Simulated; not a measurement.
Predict the output of the script below (unnamed code's Python interface).

`bde_c3h3brs.py`
```python
import dft
from ase import Atoms


def energy_of(molecule, charge=0, unpaired=0):
    calc = (
        molecule.calculation()
        .basis(gaussian="def2-SVPD")
        .functional("r2scan0")
    )
    if charge:
        calc = calc.charge(charge)
    if unpaired:
        calc = calc.spin("collinear", total=unpaired)
    report = calc.run(threads=1).report
    if report["published_state_doubts"]:
        print("  doubts:", report["published_state_doubts"])
    return report["free_energy_ev"]

def without(molecule, index):
    rest = dft.Crystal.molecule()
    for i, site in enumerate(molecule.cartesian_sites):
        if i != index:
            rest = rest.atom(site.symbol, site.position_ang)
    return rest

atoms = Atoms(["Br", "C", "C", "C", "S", "H", "H", "H"], positions=[
    (-1.0171, 0.2251, 2.3932),
    (-0.0528, 0.9134, 0.9732),
    (0.1481, 0.2501, -0.1474),
    (0.0473, -0.9235, -0.8688),
    (0.9808, 0.408, -1.5863),
    (0.3483, 1.9256, 1.1409),
    (0.5751, -1.8047, -0.5942),
    (-0.9374, -1.051, -1.3665),
])
c3h3brs = dft.Crystal.molecule_from_ase(atoms)

whole = energy_of(c3h3brs, 0)
hydrogen = energy_of(dft.Crystal.molecule().atom("H", (0, 0, 0)), 0, 1)
print(f"E(molecule) = {whole:.5f} eV, E(H) = {hydrogen:.5f} eV")
for index in [5, 7]:
    radical = energy_of(without(c3h3brs, index), 0, 1)
    print(f"H{index}: homolysis {96.485332 * (radical + hydrogen - whole):.1f} kJ/mol")
```

`python bde_c3h3brs.py` gives:
```text
E(molecule) = -84022.41148 eV, E(H) = -13.58464 eV
H5: homolysis 473.6 kJ/mol
H7: homolysis 431.1 kJ/mol
```

Caveats:
- Total energies depend on the basis set; only differences at equal settings carry meaning.
- The geometry is a force-field or estimated start, not a minimum of this method, and the basis set is short of its limit. All parts are taken at fixed geometry, without zero-point energy.
- The spin-orbit lowering of heavy atoms is left out.
- Hardware and time: 82 s on 1 thread of Arm Neoverse V1, with other jobs on the host, peak memory 0.64 GiB.
